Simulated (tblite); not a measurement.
# C10H16: the cost of one run

The runs use tblite 0.8.0 and PySCF 2.14.0, with density-fitted response routines of our own; the level of theory stands in each step. All values are computed, except where a source is named. Atoms are numbered from 0 throughout.

## 1. Starting geometry

26 atoms, charge 0, multiplicity 1; geometry from: force field or distance geometry start.

Bonds of the start (Å): C0–C1 1.35, C1–C2 1.46, C2–C3 1.52, C3–C4 1.54, C4–C5 1.54, C5–C6 1.50, C6–C7 1.52, C5–C8 1.57, C5–C9 1.57, C8–C2 1.57, C9–C2 1.57, C0–H10 1.09, C0–H11 1.07, C1–H12 1.07, C3–H13 1.11, C3–H14 1.08, C4–H15 1.09, C4–H16 1.09, C6–H17 1.09, C6–H18 1.09, C7–H19 1.10, C7–H20 1.09, C7–H21 1.10, C8–H22 1.11, C8–H23 1.10, C9–H24 1.10, C9–H25 1.10.

## 2. Relaxing the molecule with GFN2-xTB

What the job is given:

```
{"job": {"kind": "relax", "xc": "GFN2-xTB", "basis": "xTB"}, "charge": 0, "multiplicity": 1}
C      3.355300     0.941400     0.563500
C      2.446400     1.049500    -0.434500
C      1.189100     0.310300    -0.361900
C      1.187800    -1.191300    -0.598200
C     -0.319300    -1.468600    -0.467900
C     -0.817600    -0.035000    -0.220600
C     -2.299800     0.189800    -0.105900
C     -2.871600    -0.487800     1.133000
C      0.003100     0.829800    -1.241700
C      0.194300     0.561900     0.827500
H      3.168300     0.325800     1.438900
H      4.283600     1.481200     0.517000
H      2.655400     1.669300    -1.279900
H      1.754800    -1.739500     0.176900
H      1.570500    -1.468800    -1.574200
H     -0.728600    -1.886900    -1.387800
H     -0.537500    -2.141700     0.358200
H     -2.517300     1.254600    -0.041600
H     -2.811200    -0.184000    -0.991400
H     -3.943100    -0.277600     1.217300
H     -2.392500    -0.132100     2.046400
H     -2.756100    -1.576100     1.081200
H     -0.188500     1.920700    -1.203800
H     -0.031800     0.495200    -2.287400
H      0.030800     1.612400     1.114800
H      0.354400    -0.029800     1.735400
```

Command:

```sh
$ OMP_NUM_THREADS=1 python probes_run.py task.json out
```

One launch serves the whole session: the jobs run in the order shown.

**Question.** How long does this first job take on 1 thread of Arm Neoverse N1, shared host?

About 1.5 s.
